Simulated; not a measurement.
# AcBr3 (ReO3 type): the equilibrium volume

Aim: the volume at which the pressure of AcBr3 (ReO3 type) vanishes. The cell was built by placing the elements on the sites of a structure type; the runs don't test whether it is the stable form.

Program: an electronic-structure code. Level of theory: DFT PBE, scalar-relativistic, plane waves, PAW. These are calculated values, not measurements.

### Step 1. The structure to begin with

Symmetry: Pm-3m, No. 221, cubic system. Conventional cell: a = 6.688 Å, b = 6.688 Å, c = 6.688 Å, α = 90.00°, β = 90.00°, γ = 90.00°. Ac (site symmetry m-3m) has 6 Br at 3.34 Å as nearest neighbours. Br (site symmetry 4/mmm) is surrounded by 2 Ac at 3.34 Å.

Coordinates:

```
CELL_PARAMETERS angstrom
6.68833 0.00000 0.00000
0.00000 6.68833 0.00000
0.00000 0.00000 6.68833
ATOMIC_POSITIONS crystal
Ac 0.00000 0.00000 0.00000
Br 0.50000 0.00000 0.00000
Br 0.00000 0.00000 0.50000
Br 0.00000 0.50000 0.00000
```

### Step 2. The first run (PBE, 4×4×4 mesh)

File input.yaml:

```yaml
crystal:
  lattice:
    - [6.6883250455, 0.0, 0.0]
    - [0.0, 6.6883250455, 0.0]
    - [0.0, 0.0, 6.6883250455]
  atoms:
    - { symbol: Ac, position: [0.0, 0.0, 0.0] }
    - { symbol: Br, position: [0.5, 0.0, 0.0] }
    - { symbol: Br, position: [0.0, 0.0, 0.5] }
    - { symbol: Br, position: [0.0, 0.5, 0.0] }
basis:
  ecutwfc: 600
  ecutrho_ratio: 5
kpoints:
  mp_grid: { grid: [4, 4, 4] }
hamiltonian:
  xc: pbe
scf:
  occupations: { method: gaussian, width: 0.05 }
output:
  forces: true
  stress: true
  eigenvalues: true
```

Launch:

```
$ dft run input.yaml --threads 2 --pin off --max-ram 3072MiB --backend cpu --events-out ev --progress --plain --runs-dir out
```

The log of the run, shortened:

```text
Warning: RAYON_NUM_THREADS=2 ignored (pool sized by the plan → 2); use --threads N
[...]
Pseudopotentials: kind: paw
Pseudopotential: Ac, paw, valence charge 21, recommended cutoff 590 eV (normal), Ac.paw
Pseudopotential: Br, paw, valence charge 7, recommended cutoff 420 eV (normal), Br.paw
Functional definition: PBE
[...]
Crystal: 4 atoms, lattice volume = 299.193 Å³
Basis set: ecut = 600 eV, 9939 PW (Γ), exchange–correlation on 120×120×120 points (8 copies of the dense FFT grid, shifted against one another)
Bands: 26, of which v1, the nominal top of the filled ones, is band 21 counted from 1 (20 counted from 0)
Symmetry: 48 space group operations
Space group: Pm-3m (ITA 221), of the structure as read, at distance tolerance 6.7e-5 Å
k-points: 10 of 64
[...]
SCF iter   1: F=—  HF=-24392.619373 eV  |F-HF|=—  |Δ(HF+E_count)|=         —  Δρ=2.95e-2  dr2=6.07e0  ethr=3.10e-3  ⟨swp⟩=16.3  Hψ=1859  notcnv=0
[...]
SCF iter   8: F=-24391.003542 eV  HF=-24391.003542 eV  |F-HF|=1.04e-7  |Δ(HF+E_count)|=   5.98e-6  Δρ=3.14e-6  dr2=5.25e-8  ethr=2.38e-10  ⟨swp⟩=18.8  Hψ=2171  notcnv=0
[...]
SCF converged after 8 iterations
Free energy (F): -24391.003542 eV
[...]
E sigma→0 (E₀):  -24391.003542 eV
Fermi energy:    0.105259 eV
[...]
--- Forces (eV/Å), atoms counted from 1 ---
  atom   1  Ac    -0.00000000    -0.00000000    -0.00000000
  atom   2  Br     0.00000000    -0.00000000     0.00000000
  atom   3  Br     0.00000000    -0.00000000    -0.00000000
  atom   4  Br     0.00000000    -0.00000000    -0.00000000
[...]
--- Stress (GPa, compression-positive) ---
       -3.430408       0.000000      -0.000000
        0.000000      -3.430408       0.000000
       -0.000000       0.000000      -3.430408
  P = ⅓ Tr σ = -3.4304 GPa (-34.304 kbar)
--- Band table (eV; the first three rows and the last of 10) ---
  k-point 0: bands = ["-76.2565", "-76.2565", "-76.2565", "-76.2463", "-76.2463", "-36.8386", "-16.3302", "-16.3302", "-16.3302", "-14.1508", "-14.0920", "-14.0920", "-2.7353", "-2.7353", "-2.7353", "-1.9469", "-1.9469", "-1.9469", "-1.8834", "-1.8834", "-1.8834", "1.8458", "1.9937", [...]
[...]
```

Wall time 6.8 s (2 threads of Arm Neoverse V1, shared host); peak memory 1 GiB.

This gives: volume 74.798 Å³/atom, pressure -3.43 GPa, gap on the mesh 3.48 eV.

### Step 3. Volume 73.088 Å³/atom (PBE, 4×4×4 mesh)

Edit input.yaml of step 2 so:

```diff
@@ -2,5 +2,5 @@
   lattice:
-    - [6.6883250455, 0.0, 0.0]
-    - [0.0, 6.6883250455, 0.0]
-    - [0.0, 0.0, 6.6883250455]
+    - [6.6369454015, 0.0, 0.0]
+    - [0.0, 6.6369454015, 0.0]
+    - [0.0, 0.0, 6.6369454015]
   atoms:
```

Launch:

```
$ dft run input.yaml --threads 2 --pin off --max-ram 3072MiB --backend cpu --events-out ev --progress --plain --runs-dir out
```

The log of the run, shortened:

```text
Warning: RAYON_NUM_THREADS=2 ignored (pool sized by the plan → 2); use --threads N
[...]
[... 4 set-up lines as earlier in the session ...]
[...]
Crystal: 4 atoms, lattice volume = 292.351 Å³
Basis set: ecut = 600 eV, 9771 PW (Γ), exchange–correlation on 120×120×120 points (8 copies of the dense FFT grid, shifted against one another)
Bands: 26, of which v1, the nominal top of the filled ones, is band 21 counted from 1 (20 counted from 0)
[... 1 set-up line as earlier in the session ...]
Space group: Pm-3m (ITA 221), of the structure as read, at distance tolerance 6.6e-5 Å
k-points: 10 of 64
[...]
SCF iter   1: F=—  HF=-24392.823929 eV  |F-HF|=—  |Δ(HF+E_count)|=         —  Δρ=3.00e-2  dr2=6.25e0  ethr=3.10e-3  ⟨swp⟩=16.8  Hψ=1956  notcnv=0
[...]
SCF iter   8: F=-24391.147913 eV  HF=-24391.147913 eV  |F-HF|=1.06e-7  |Δ(HF+E_count)|=   6.59e-6  Δρ=2.97e-6  dr2=3.98e-8  ethr=2.38e-10  ⟨swp⟩=17.1  Hψ=2124  notcnv=0
[...]
SCF converged after 8 iterations
Free energy (F): -24391.147913 eV
[...]
E sigma→0 (E₀):  -24391.147913 eV
Fermi energy:    0.262925 eV
[...]
--- Forces (eV/Å), atoms counted from 1 ---
  atom   1  Ac    -0.00000000     0.00000000    -0.00000000
  atom   2  Br     0.00000000    -0.00000000    -0.00000000
  atom   3  Br     0.00000000     0.00000000     0.00000000
  atom   4  Br     0.00000000     0.00000000    -0.00000000
[...]
--- Stress (GPa, compression-positive) ---
       -3.327213       0.000000       0.000000
        0.000000      -3.327213       0.000000
        0.000000       0.000000      -3.327213
  P = ⅓ Tr σ = -3.3272 GPa (-33.272 kbar)
--- Band table (eV; the first three rows and the last of 10) ---
[... band rows left out ...]
[...]
```

It took 7.2 s on 2 threads of Arm Neoverse V1, shared host; peak memory 1 GiB.

This gives: volume 73.088 Å³/atom, pressure -3.33 GPa, mesh gap 3.59 eV.

### Step 4. Next volume: 69.433 Å³/atom (PBE, 4×4×4 mesh)

Edit input.yaml of step 3 so:

```diff
@@ -2,5 +2,5 @@
   lattice:
-    - [6.6369454015, 0.0, 0.0]
-    - [0.0, 6.6369454015, 0.0]
-    - [0.0, 0.0, 6.6369454015]
+    - [6.5244330657, 0.0, 0.0]
+    - [0.0, 6.5244330657, 0.0]
+    - [0.0, 0.0, 6.5244330657]
   atoms:
```

Launch:

```
$ dft run input.yaml --threads 2 --pin off --max-ram 3072MiB --backend cpu --events-out ev --progress --plain --runs-dir out
```

The log of the run, shortened:

```text
Warning: RAYON_NUM_THREADS=2 ignored (pool sized by the plan → 2); use --threads N
[...]
[... 4 set-up lines as earlier in the session ...]
[...]
Crystal: 4 atoms, lattice volume = 277.734 Å³
Basis set: ecut = 600 eV, 9171 PW (Γ), exchange–correlation on 120×120×120 points (8 copies of the dense FFT grid, shifted against one another)
Bands: 26, of which v1, the nominal top of the filled ones, is band 21 counted from 1 (20 counted from 0)
[... 1 set-up line as earlier in the session ...]
Space group: Pm-3m (ITA 221), of the structure as read, at distance tolerance 6.5e-5 Å
k-points: 10 of 64
[...]
SCF iter   1: F=—  HF=-24393.258445 eV  |F-HF|=—  |Δ(HF+E_count)|=         —  Δρ=3.14e-2  dr2=6.64e0  ethr=3.10e-3  ⟨swp⟩=17.2  Hψ=1893  notcnv=0
[...]
SCF iter   8: F=-24391.438469 eV  HF=-24391.438469 eV  |F-HF|=1.74e-7  |Δ(HF+E_count)|=   7.54e-6  Δρ=3.24e-6  dr2=3.78e-8  ethr=2.38e-10  ⟨swp⟩=18.7  Hψ=2086  notcnv=0
[...]
SCF converged after 8 iterations
Free energy (F): -24391.438469 eV
[...]
E sigma→0 (E₀):  -24391.438469 eV
Fermi energy:    0.607237 eV
[...]
--- Forces (eV/Å), atoms counted from 1 ---
  atom   1  Ac    -0.00000000     0.00000000     0.00000000
  atom   2  Br    -0.00000000    -0.00000000     0.00000000
  atom   3  Br     0.00000000     0.00000000     0.00000000
  atom   4  Br     0.00000000    -0.00000000     0.00000000
[...]
--- Stress (GPa, compression-positive) ---
       -3.020705       0.000000       0.000000
       -0.000000      -3.020705       0.000000
        0.000000       0.000000      -3.020705
  P = ⅓ Tr σ = -3.0207 GPa (-30.207 kbar)
--- Band table (eV; the first three rows and the last of 10) ---
[... band rows left out ...]
[...]
```

Wall time 6.3 s (2 threads of Arm Neoverse V1, shared host); peak memory 0.99 GiB.

In short: volume 69.433 Å³/atom, pressure -3.02 GPa, gap on the mesh 3.80 eV.

### Step 5. Stepping to 65.962 Å³/atom (PBE, 4×4×4 mesh)

Edit input.yaml of step 4 so:

```diff
@@ -2,5 +2,5 @@
   lattice:
-    - [6.5244330657, 0.0, 0.0]
-    - [0.0, 6.5244330657, 0.0]
-    - [0.0, 0.0, 6.5244330657]
+    - [6.4138280871, 0.0, 0.0]
+    - [0.0, 6.4138280871, 0.0]
+    - [0.0, 0.0, 6.4138280871]
   atoms:
```

Launch:

```
$ dft run input.yaml --threads 2 --pin off --max-ram 3072MiB --backend cpu --events-out ev --progress --plain --runs-dir out
```

The log of the run, shortened:

```text
Warning: RAYON_NUM_THREADS=2 ignored (pool sized by the plan → 2); use --threads N
[...]
[... 4 set-up lines as earlier in the session ...]
[...]
Crystal: 4 atoms, lattice volume = 263.847 Å³
Basis set: ecut = 600 eV, 8829 PW (Γ), exchange–correlation on 120×120×120 points (8 copies of the dense FFT grid, shifted against one another)
Bands: 26, of which v1, the nominal top of the filled ones, is band 21 counted from 1 (20 counted from 0)
[... 1 set-up line as earlier in the session ...]
Space group: Pm-3m (ITA 221), of the structure as read, at distance tolerance 6.4e-5 Å
k-points: 10 of 64
[...]
SCF iter   1: F=—  HF=-24393.660480 eV  |F-HF|=—  |Δ(HF+E_count)|=         —  Δρ=3.28e-2  dr2=7.08e0  ethr=3.10e-3  ⟨swp⟩=16.0  Hψ=1936  notcnv=0
[...]
SCF iter   8: F=-24391.682691 eV  HF=-24391.682691 eV  |F-HF|=3.32e-7  |Δ(HF+E_count)|=   1.01e-5  Δρ=3.26e-6  dr2=4.79e-8  ethr=2.38e-10  ⟨swp⟩=18.6  Hψ=2094  notcnv=0
[...]
SCF converged after 8 iterations
Free energy (F): -24391.682691 eV
[...]
E sigma→0 (E₀):  -24391.682691 eV
Fermi energy:    0.915107 eV
[...]
--- Forces (eV/Å), atoms counted from 1 ---
  atom   1  Ac    -0.00000000    -0.00000000     0.00000000
  atom   2  Br    -0.00000000    -0.00000000     0.00000000
  atom   3  Br     0.00000000    -0.00000000     0.00000000
  atom   4  Br     0.00000000     0.00000000     0.00000000
[...]
--- Stress (GPa, compression-positive) ---
       -2.588094      -0.000000       0.000000
        0.000000      -2.588094       0.000000
        0.000000      -0.000000      -2.588094
  P = ⅓ Tr σ = -2.5881 GPa (-25.881 kbar)
--- Band table (eV; the first three rows and the last of 10) ---
[... band rows left out ...]
[...]
```

Wall time 6.8 s (2 threads of Arm Neoverse V1, shared host); peak memory 0.96 GiB.

In short: volume 65.962 Å³/atom, pressure -2.59 GPa, mesh gap 3.90 eV.

### Step 6. Volume 62.664 Å³/atom (PBE, 4×4×4 mesh)

Edit input.yaml of step 5 so:

```diff
@@ -2,5 +2,5 @@
   lattice:
-    - [6.4138280871, 0.0, 0.0]
-    - [0.0, 6.4138280871, 0.0]
-    - [0.0, 0.0, 6.4138280871]
+    - [6.3050981314, 0.0, 0.0]
+    - [0.0, 6.3050981314, 0.0]
+    - [0.0, 0.0, 6.3050981314]
   atoms:
```

Launch:

```
$ dft run input.yaml --threads 2 --pin off --max-ram 3072MiB --backend cpu --events-out ev --progress --plain --runs-dir out
```

The log of the run, shortened:

```text
Warning: RAYON_NUM_THREADS=2 ignored (pool sized by the plan → 2); use --threads N
[...]
[... 4 set-up lines as earlier in the session ...]
[...]
Crystal: 4 atoms, lattice volume = 250.655 Å³
Basis set: ecut = 600 eV, 8385 PW (Γ), exchange–correlation on 120×120×120 points (8 copies of the dense FFT grid, shifted against one another)
Bands: 26, of which v1, the nominal top of the filled ones, is band 21 counted from 1 (20 counted from 0)
[... 1 set-up line as earlier in the session ...]
Space group: Pm-3m (ITA 221), of the structure as read, at distance tolerance 6.3e-5 Å
k-points: 10 of 64
[...]
SCF iter   1: F=—  HF=-24394.023499 eV  |F-HF|=—  |Δ(HF+E_count)|=         —  Δρ=3.44e-2  dr2=7.57e0  ethr=3.10e-3  ⟨swp⟩=14.4  Hψ=1851  notcnv=0
[...]
SCF iter   8: F=-24391.873024 eV  HF=-24391.873024 eV  |F-HF|=3.55e-7  |Δ(HF+E_count)|=   1.10e-5  Δρ=3.22e-6  dr2=3.88e-8  ethr=2.38e-10  ⟨swp⟩=17.8  Hψ=2319  notcnv=0
[...]
SCF converged after 8 iterations
Free energy (F): -24391.873024 eV
[...]
E sigma→0 (E₀):  -24391.873024 eV
Fermi energy:    1.234042 eV
[...]
--- Forces (eV/Å), atoms counted from 1 ---
  atom   1  Ac    -0.00000000     0.00000000     0.00000000
  atom   2  Br    -0.00000000    -0.00000000    -0.00000000
  atom   3  Br     0.00000000     0.00000000     0.00000000
  atom   4  Br     0.00000000     0.00000000     0.00000000
[...]
--- Stress (GPa, compression-positive) ---
       -2.002268      -0.000000       0.000000
        0.000000      -2.002268       0.000000
       -0.000000       0.000000      -2.002268
  P = ⅓ Tr σ = -2.0023 GPa (-20.023 kbar)
--- Band table (eV; the first three rows and the last of 10) ---
[... band rows left out ...]
[...]
```

It took 6.1 s on 2 threads of Arm Neoverse V1, shared host; peak memory 0.93 GiB.

This gives: volume 62.664 Å³/atom, pressure -2.00 GPa, gap on the mesh 3.99 eV.

[end of part 1 of 2]
